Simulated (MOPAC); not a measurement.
**InGeH3Cl2 (SMILES [Cl][In]([Cl])[GeH3]) at PM7**

What is the vertical ionisation energy of InGeH3Cl2 at PM7? 

The calculation is run with MOPAC 23.2.5.

6 further runs of the same task are left out: 1 that didn't finish, 5 set aside as unsound or not needed.

**1. The structure to begin with**

InGeH3Cl2 has 7 atoms, charge 0, and is taken as a singlet. As SMILES, `[Cl][In]([Cl])[GeH3]`. Geometry: optimised at PM7.

Bond lengths: Cl1–In2 2.371 Å, In2–Cl3 2.371 Å, In2–Ge4 2.727 Å, Ge4–H5 1.508 Å, Ge4–H6 1.508 Å, Ge4–H7 1.508 Å. Angles: Cl1–In2–Cl3 134.1°, Cl1–In2–Ge4 112.8°, Cl3–In2–Ge4 113.1°, In2–Ge4–H5 108.1°, In2–Ge4–H6 107.7°, In2–Ge4–H7 107.4°, H5–Ge4–H6 111.4°, H5–Ge4–H7 111.2°, H6–Ge4–H7 110.9°.

**2. The harmonic vibrations at PM7**

Contents of mol.mop:

```
PM7 FORCE THERMO(200,600,200) AUX(PRECISION=6) THREADS=1
job Cl2GeH3In

Cl    -1.388201 1    -2.472196 1     1.598122 1
In     0.381291 1    -1.356925 1     0.481143 1
Cl     2.621559 1    -1.928175 1    -0.046054 1
Ge    -0.319801 1     1.130927 1    -0.387790 1
H      0.943653 1     1.882177 1    -0.723568 1
H     -1.083292 1     1.806289 1     0.723275 1
H     -1.188245 1     0.953359 1    -1.607415 1
```

The run is started by

```bash
$ mopac mol.mop
```

mol.out:

```text
MOPAC v23.2.5
PM7 CALCULATION RESULTS
[...]
           Empirical Formula: H3 Cl2 In Ge  =     7 atoms
      MOLECULAR POINT GROUP   :   C1
[...]
 DIPOLE           X         Y         Z       TOTAL
 POINT-CHG.     1.826    -4.328    -0.002     4.697
 HYBRID        -0.516     1.202     0.012     1.308
 SUM            1.310    -3.126     0.009     3.390
          GRADIENT NORM =   0.00162
[...]
          ZERO POINT ENERGY      14.889 KCAL/MOL
[...]
 FREQUENCY             4.40         Ge4 -- H 7         +34.0% (999.0%)      0.0%
[...]
 FREQUENCY            35.92         In2 -- Ge4         +24.6% (175.3%)      0.0%
[...]
 FREQUENCY           769.31         Ge4 -- H 5         +53.1% ( 59.7%)      0.3%
[...]
 FREQUENCY          1977.61         Ge4 -- H 7         +61.6% ( 81.6%)     99.9%
[...]
 FREQUENCY          1979.50         Ge4 -- H 5         +62.7% ( 82.3%)     99.9%
[...]
 FREQUENCY          2236.39         Ge4 -- H 7         +33.7% ( 53.3%)    100.0%
[...]
   TEMP. (K)   PARTITION FUNCTION   H.O.F.    ENTHALPY  HEAT CAPACITY ENTROPY
                                   KCAL/MOL   CAL/MOLE    CAL/K/MOL  CAL/K/MOL
 298.00  VIB.     0.1650D+05                  3447.5874    17.8557    30.8671
         ROT.     0.1000D+07                   888.2803     2.9808    30.4353
         INT.     0.1650D+11                  4335.8677    20.8366    61.3023
         TRA.     0.4084D+28                  1480.4672     4.9680    42.5793
         TOT.                       -9.039    5816.3348    25.8046   103.8816
 200.00  VIB.     0.2057D+04                  1850.4549    14.4786    24.4129
         ROT.     0.5499D+06                   596.1613     2.9808    29.2466
[...]
           FORCE CONSTANT IN CARTESIAN COORDINATES (Millidynes/A)
    ATOM   CHEMICAL       X               Y               Z
   NUMBER   SYMBOL  FORCE CONSTANT  FORCE CONSTANT  FORCE CONSTANT
      1      Cl        2.459848        0.043761        0.006532
      2      In        4.022020        2.780551        0.108868
      3      Cl        1.203364        1.300274        0.006733
      4      Ge        2.900301        2.204137        2.979906
      5       H        2.336306        0.205888        0.371914
      6       H        0.828718        0.851696        1.227053
      7       H        0.238758        0.476285        2.184694
[...]
 * JOB ENDED NORMALLY *
[...]
```

Wall time 11 s (1 thread of Arm Neoverse V2, shared host).

**3. The doublet cation: the energy at PM7**

Contents of run.mop:

```
UHF DISP CHARGE=1 DOUBLET 1SCF PM7 AUX(PRECISION=6) THREADS=1


Cl    -1.388201 1    -2.472196 1     1.598122 1
In     0.381291 1    -1.356925 1     0.481143 1
Cl     2.621559 1    -1.928175 1    -0.046054 1
Ge    -0.319801 1     1.130927 1    -0.387790 1
H      0.943653 1     1.882177 1    -0.723568 1
H     -1.083292 1     1.806289 1     0.723275 1
H     -1.188245 1     0.953359 1    -1.607415 1
```

The run is started by

```bash
$ mopac run.mop
```

run.out:

```text
MOPAC v23.2.5
PM7 CALCULATION RESULTS

 *  PM7        - The PM7 Hamiltonian to be used
 *  DOUBLET    - SPIN STATE DEFINED AS A DOUBLET
 *  UHF        - UNRESTRICTED HARTREE-FOCK CALCULATION
 *
 *
 *
 *                 CHARGE ON SYSTEM = +1
 *
 *
 *
 *  1SCF       - DO 1 SCF AND THEN STOP
 *  THREADS=1  - MULTI-THREADING NOT USED
 *  AUX        - OUTPUT AUXILIARY INFORMATION
 *  DISP       - PRINT DISPERSION AND HYDROGEN BOND ENERGIES
UHF DISP CHARGE=1 DOUBLET 1SCF PM7 AUX(PRECISION=6) THREADS=1

   ATOM   CHEMICAL          X               Y               Z
  NUMBER   SYMBOL      (ANGSTROMS)     (ANGSTROMS)     (ANGSTROMS)

     1      Cl         -1.38820100  *  -2.47219600  *   1.59812200  *
     2      In          0.38129100  *  -1.35692500  *   0.48114300  *
     3      Cl          2.62155900  *  -1.92817500  *  -0.04605400  *
     4      Ge         -0.31980100  *   1.13092700  *  -0.38779000  *
     5       H          0.94365300  *   1.88217700  *  -0.72356800  *
     6       H         -1.08329200  *   1.80628900  *   0.72327500  *
     7       H         -1.18824500  *   0.95335900  *  -1.60741500  *

          CARTESIAN COORDINATES

    NO.       ATOM           X           Y           Z

     1        Cl         -1.3882     -2.4722      1.5981
     2        In          0.3813     -1.3569      0.4811
     3        Cl          2.6216     -1.9282     -0.0461
     4        Ge         -0.3198      1.1309     -0.3878
     5         H          0.9437      1.8822     -0.7236
     6         H         -1.0833      1.8063      0.7233
     7         H         -1.1882      0.9534     -1.6074

           Empirical Formula: H3 Cl2 In Ge  =     7 atoms

      MOLECULAR POINT GROUP   :   C1

 DOUBLET STATE CALCULATION

          UHF CALCULATION, NO. OF ALPHA ELECTRONS =   12
                           NO. OF BETA  ELECTRONS =   11

 -------------------------------------------------------------------------------
 UHF DISP CHARGE=1 DOUBLET 1SCF PM7 AUX(PRECISION=6) THREADS=1

     1SCF WAS SPECIFIED, SO BFGS WAS NOT USED
     SCF FIELD WAS ACHIEVED

                              PM7 CALCULATION

          FINAL HEAT OF FORMATION =        218.09129 KCAL/MOL =     912.49394 KJ/MOL

          TOTAL ENERGY            =     -16310.30756 KCAL/MOL = ELECTRONIC ENERGY + CORE-CORE REPULSION
          ENERGY OF ATOMS         =      16528.90702 KCAL/MOL
                              SUM =        218.59946 KCAL/MOL
          DISPERSION ENERGY       =         -0.50817 KCAL/MOL
                              SUM =        218.09129 KCAL/MOL = FINAL HEAT OF FORMATION

          TOTAL ENERGY            =       -707.28188 EV
          ELECTRONIC ENERGY       =      -1549.61885 EV
          CORE-CORE REPULSION     =        842.33697 EV
          COSMO AREA              =        161.66 SQUARE ANGSTROMS
          COSMO VOLUME            =        156.20 CUBIC ANGSTROMS

          IONIZATION POTENTIAL    =         14.808361 EV
          ALPHA SOMO LUMO (EV)    =        -14.808 -7.807
          BETA  SOMO LUMO (EV)    =        -14.934 -9.461
          NO. OF ALPHA ELECTRONS  =         12
          NO. OF BETA  ELECTRONS  =         11
          MOLECULAR WEIGHT        =        261.3397         POINT GROUP:  C1

          MOLECULAR DIMENSIONS (Angstroms)

            Atom       Atom       Distance
            H     5   Cl     1     5.45787
           Cl     3    H     6     5.20775
           Cl     3    H     7     2.28558

          SCF CALCULATIONS        =          1

          WALL-CLOCK TIME         =      0.039 SECONDS
          COMPUTATION TIME        =      0.037 SECONDS

   ATOM   CHEMICAL          X               Y               Z
  NUMBER   SYMBOL      (ANGSTROMS)     (ANGSTROMS)     (ANGSTROMS)

     1      Cl         -1.38820100  *  -2.47219600  *   1.59812200  *
     2      In          0.38129100  *  -1.35692500  *   0.48114300  *
     3      Cl          2.62155900  *  -1.92817500  *  -0.04605400  *
     4      Ge         -0.31980100  *   1.13092700  *  -0.38779000  *
     5       H          0.94365300  *   1.88217700  *  -0.72356800  *
     6       H         -1.08329200  *   1.80628900  *   0.72327500  *
     7       H         -1.18824500  *   0.95335900  *  -1.60741500  *

                             CARTESIAN COORDINATES

   1   Cl       -1.388201000    -2.472196000     1.598122000
   2   In        0.381291000    -1.356925000     0.481143000
   3   Cl        2.621559000    -1.928175000    -0.046054000
   4   Ge       -0.319801000     1.130927000    -0.387790000
   5    H        0.943653000     1.882177000    -0.723568000
   6    H       -1.083292000     1.806289000     0.723275000
   7    H       -1.188245000     0.953359000    -1.607415000

           Empirical Formula: H3 Cl2 In Ge  =     7 atoms

      MOLECULAR POINT GROUP   :   C1

          ALPHA EIGENVALUES
 -29.28183 -29.07798 -24.11119 -17.90790 -17.17729 -17.07023 -16.92932 -16.19173
 -15.49852 -15.21758 -15.14152 -14.80836  -7.80675  -5.71323  -5.26283  -3.76306
  -3.71854  -3.41730  -1.77110  66.04376  66.35036  66.36046  66.67241  66.95048
  66.95660  67.44177  67.44348  67.69974  67.70360

           BETA EIGENVALUES
 -28.91194 -28.71455 -23.56143 -17.77050 -17.05652 -16.82093 -16.56658 -15.47701
 -15.26190 -15.13167 -14.93353  -9.46147  -5.52850  -5.46256  -5.05644  -3.99262
  -3.67953  -3.63232  -1.57732  66.08635  66.37837  66.41754  66.71465  66.97858
  67.00539  67.47289  67.47426  67.73954  67.74185

              NET ATOMIC CHARGES AND DIPOLE CONTRIBUTIONS

  ATOM NO.   TYPE          CHARGE      No. of ELECS.   s-Pop       p-Pop       d-Pop
    1         Cl          -0.264516        7.2645     1.99528     5.26866     0.00058
    2         In           0.866871        2.1331     0.48506     1.64807
    3         Cl          -0.264743        7.2647     1.99528     5.26889     0.00058
    4         Ge           0.322335        3.6777     1.11980     2.55787
    5          H           0.114081        0.8859     0.88592
    6          H           0.113412        0.8866     0.88659
    7          H           0.112559        0.8874     0.88744
 DIPOLE           X         Y         Z       TOTAL
 POINT-CHG.    -2.350     8.361    -2.920     9.162
 HYBRID         0.288    -1.059     0.363     1.156
 SUM           -2.062     7.302    -2.557     8.007

          ATOMIC ORBITAL ELECTRON POPULATIONS

     Atom    s        px        py        pz      x^2-y^2     xz        z^2       yz        xy
    1 Cl   1.99528   1.61657   1.82682   1.82527   0.00020   0.00010   0.00008   0.00011   0.00010
    2 In   0.48506   0.71139   0.66432   0.27235
    3 Cl   1.99528   1.44452   1.91060   1.91376   0.00013   0.00014   0.00007   0.00002   0.00023
    4 Ge   1.11980   1.03559   0.50913   1.01315
    5  H   0.88592
    6  H   0.88659
    7  H   0.88744

                    (SZ)    =    0.500000
                    (S**2)  =    0.770936

          ATOMIC ORBITAL SPIN POPULATIONS

    Atom   Total    s     px     py     pz   x^2-y^2  xz     z^2    yz     xy
         Atomic
    1 Cl  0.0786  0.000  0.056  0.018  0.004  0.000  0.000  0.000 -0.000  0.000
    2 In  0.5010  0.130  0.023  0.308  0.040
    3 Cl  0.0783  0.000  0.037  0.027  0.014  0.000  0.000 -0.000  0.000 -0.000
    4 Ge  0.3095 -0.010  0.023  0.262  0.034
    5  H  0.0108  0.011
    6  H  0.0108  0.011
    7  H  0.0109  0.011

 *                    *
 * JOB ENDED NORMALLY *
 *                    *

 TOTAL JOB TIME:             0.05 SECONDS

 == MOPAC DONE ==
```

Run time: 0.06 s. Hardware: 1 thread of Arm Neoverse V2, shared host.

**4. Outcome**

Level: PM7.

```
                                          quantity           value
                     run 2, PM7: heat of formation   -9.0 kcal/mol
            run 2, PM7: lowest harmonic wavenumber          4 cm⁻¹
           run 2, PM7: highest harmonic wavenumber       2236 cm⁻¹
                     run 2, PM7: zero-point energy     62.3 kJ/mol
                      doublet cation: total energy    -25.99213 Eh
        doublet cation: HOMO energy (over α and β)       -14.81 eV
        doublet cation: LUMO energy (over α and β)        -9.46 eV
                 doublet cation: dispersion energy    -2.13 kJ/mol
                 doublet cation: heat of formation  218.1 kcal/mol
                              doublet cation: ⟨S²⟩           0.771
vertical ionisation energy (to the doublet cation)        9.849 eV
```

The vertical ionisation energy comes to 9.85 eV (950 kJ/mol). All 15 modes (run 2, PM7) are real, though the softest (4 cm⁻¹) is within numerical noise.
